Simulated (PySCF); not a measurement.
**C2H9BSSi (SMILES CCBS[SiH3]): levels of theory compared**

We compute a comparison of 5 runs (HF/def2-SVP, B3LYP/def2-SVP, PBE0/def2-SVP, CAM-B3LYP/6-311+G**, PBE0/def2-TZVP) of C2H9BSSi. The job is set up through a Python script.

Program for the calculation: PySCF 2.14.0.

## 1. The system as given

The species is C2H9BSSi (14 atoms), meant as a singlet with charge 0. As SMILES, `CCBS[SiH3]`. Geometry: relaxed at PBE0-D4/def2-TZVP. This is one conformer, not always the lowest.

Bond lengths: C1–C2 1.529 Å, C2–B3 1.560 Å, B3–S4 1.792 Å, S4–Si5 2.148 Å, C1–H6 1.092 Å, C1–H7 1.093 Å, C1–H8 1.093 Å, C2–H9 1.094 Å, C2–H10 1.102 Å, B3–H11 1.201 Å, Si5–H12 1.483 Å, Si5–H13 1.484 Å, Si5–H14 1.483 Å. Some angles: C1–C2–B3 114.1°, C2–B3–S4 120.7°, B3–S4–Si5 99.2°, C1–C2–H9 110.9°, C1–C2–H10 108.7°, B3–C2–H9 112.2°, B3–C2–H10 104.8°, C2–C1–H6 111.5°, C2–C1–H7 111.2°, C2–C1–H8 111.2°.

## 2. Energy and gradient at HF/def2-SVP (run 1)

calc.py reads:

```python
import pyscf.grad
from pyscf import gto

mol = gto.M(
    atom='''
C     -1.890104     2.267860     3.653785
C      0.611515     1.808846     2.284490
B      0.427267    -0.113573     0.056881
S      2.074163     0.445408    -2.849140
Si     1.088860    -2.964602    -4.819558
H     -1.641038     3.493537     5.296146
H     -2.719883     0.493596     4.307064
H     -3.268659     3.171527     2.409779
H      1.473986     3.597094     1.705478
H      1.957567     0.949209     3.621282
H     -0.788583    -2.016905     0.274577
H      2.060935    -5.203172    -3.441191
H      2.282600    -2.825330    -7.353302
H     -1.693573    -3.159055    -5.092056
''',
    verbose=3,
    charge=0,
    unit='bohr',
    basis='def2-svp',
    max_memory=1860,
)

myscf = mol.RHF()
myscf.conv_tol = 1e-10
myscf.kernel()
if not myscf.converged:
    myscf = myscf.newton().run(myscf.mo_coeff, myscf.mo_occ)

e_final = myscf.e_tot
print(f'total energy: {e_final:.8f} hartree')
grad = myscf.Gradients().kernel()
myscf.analyze()
```

On the command line:

```bash
$ OMP_NUM_THREADS=1 python calc.py
```

Log:

```text
converged SCF energy = -791.881647674842
[... 27 lines left out ...]
MO #18  energy= -0.655882026001307 occ= 2
[... 20 lines left out ...]
MO #39  energy= 0.304531824314286  occ= 0
[... 20 lines left out ...]
MO #60  energy= 0.83599447217897   occ= 0
[... 20 lines left out ...]
MO #81  energy= 1.38036381068765   occ= 0
[... 20 lines left out ...]
MO #102 energy= 2.12055224420785   occ= 0
[... 20 lines left out ...]
MO #123 energy= 3.40588257110786   occ= 0
[... 15 lines left out ...]
Dipole moment(X, Y, Z, Debye): -0.48110, -0.63617,  0.46634
```

Run time: 14 s. Hardware: 1 thread of Intel Xeon Platinum 8488C (Sapphire Rapids), shared host; peak memory 0.34 GiB.

## 3. Energy and forces at B3LYP/def2-SVP (run 2)

Changes to calc.py since step 2:

```diff
@@ -1,3 +1,3 @@
 import pyscf.grad
-from pyscf import gto
+from pyscf import gto, dft
 
@@ -20,18 +20,22 @@
 ''',
-    verbose=3,
     charge=0,
+    verbose=4,
     unit='bohr',
+    max_memory=1860,
     basis='def2-svp',
-    max_memory=1860,
+    spin=0,
 )
 
-myscf = mol.RHF()
-myscf.conv_tol = 1e-10
-myscf.kernel()
-if not myscf.converged:
-    myscf = myscf.newton().run(myscf.mo_coeff, myscf.mo_occ)
+mf = dft.RKS(mol)
+mf.xc = 'b3lyp'
+mf.grids.level = 5
+mf.conv_tol = 1e-10
+mf.kernel()
+if not mf.converged:
+    mf = mf.newton().run(mf.mo_coeff, mf.mo_occ)
 
-e_final = myscf.e_tot
+e_final = mf.e_tot
 print(f'total energy: {e_final:.8f} hartree')
-grad = myscf.Gradients().kernel()
-myscf.analyze()
+grad = mf.Gradients().kernel()
+dip = mf.dip_moment()
+pop, q = mf.mulliken_pop()
```

On the command line:

```bash
$ OMP_NUM_THREADS=1 python calc.py
```

Log:

```text
PySCF version 2.14.0

[... 82 lines left out ...]
converged SCF energy = -793.955847363787
total energy: -793.95584736 hartree
[... 12 lines left out ...]
Dipole moment(X, Y, Z, Debye): -0.26733, -0.42089,  0.30455
[... 138 lines left out ...]
charge of   13H =     -0.07604
```

Wall time 51 s (1 thread of Intel Xeon Platinum 8488C (Sapphire Rapids), shared host); peak memory 1.3 GiB.

Runs 3 to 4 aren't shown in full; the table further down has their settings and results.

## 4. Energy and forces at PBE0/def2-TZVP (run 5)

run.py reads:

```python
from pyscf import gto, dft

mol = gto.M(
    atom='''
C   -1.000200   1.200100   1.933500
C    0.323600   0.957200   1.208900
B    0.226100  -0.060100   0.030100
S    1.097600   0.235700  -1.507700
Si   0.576200  -1.568800  -2.550400
H   -0.868400   1.848700   2.802600
H   -1.439300   0.261200   2.279200
H   -1.729700   1.678300   1.275200
H    0.780000   1.903500   0.902500
H    1.035900   0.502300   1.916300
H   -0.417300  -1.067300   0.145300
H    1.090600  -2.753400  -1.821000
H    1.207900  -1.495100  -3.891200
H   -0.896200  -1.671700  -2.694600
''',
    spin=0,
    max_memory=1860,
    basis='def2-tzvp',
    verbose=3,
    charge=0,
)

myscf = dft.RKS(mol)
myscf.xc = 'pbe0'
myscf.conv_tol = 1e-10
myscf.grids.level = 5
myscf.kernel()
if not myscf.converged:
    myscf = myscf.newton().run(myscf.mo_coeff, myscf.mo_occ)

etot = myscf.e_tot
print(f'total energy: {etot:.8f} hartree')
grad = myscf.nuc_grad_method().kernel()
dip = myscf.dip_moment()
pop, q = myscf.mulliken_pop()
```

On the command line:

```bash
$ OMP_NUM_THREADS=1 python run.py
```

Log:

```text
converged SCF energy = -793.86309178456
total energy: -793.86309178 hartree
[... 8 lines left out ...]
Dipole moment(X, Y, Z, Debye): -0.28473, -0.34241,  0.41667
[... 236 lines left out ...]
charge of   13H =     -0.00740
```

Run time: 4.2 min. Hardware: 1 thread of Intel Xeon Platinum 8488C (Sapphire Rapids), shared host; peak memory 1.8 GiB.

## 5. All runs side by side

| run | level | integration grid | energy (Eh) | dipole moment (D) | HOMO energy (eV) | LUMO energy (eV) | wall time |
| --- | --- | --- | --- | --- | --- | --- | --- |
| 1 | HF/def2-SVP | – | -791.881648 | 0.92 | -10.52 | 2.63 | 14 s |
| 2 | B3LYP/def2-SVP | 5 | -793.955847 | 0.58 | -7.60 | -1.10 | 51 s |
| 3 | PBE0/def2-SVP | 5 | -793.512861 | 0.69 | -7.90 | -0.97 | 47 s |
| 4 | CAM-B3LYP/6-311+G** | 5 | -794.191253 | 0.81 | -9.20 | -0.05 | 3.3 min |
| 5 | PBE0/def2-TZVP | 5 | -793.863092 | 0.61 | -7.94 | -1.12 | 4.2 min |

## 6. Results

```
                       quantity          value
            run 5: total energy  -793.86309 Eh
           run 5: dipole moment         0.61 D
             run 5: HOMO energy       -7.94 eV
             run 5: LUMO energy       -1.12 eV
           run 5: HOMO–LUMO gap        6.82 eV
run 5: largest force on an atom     0.019 eV/Å
```

What this shows: The dipole moment (its size) runs from 0.58 D (B3LYP/def2-SVP) to 0.92 D (HF/def2-SVP). The HOMO–LUMO gap runs from 6.50 eV (B3LYP/def2-SVP) to 13.15 eV (HF/def2-SVP). Exact exchange widens orbital gaps. Totals of different functionals can't be ranked against each other. All runs together took 9.3 min, the longest 4.2 min.
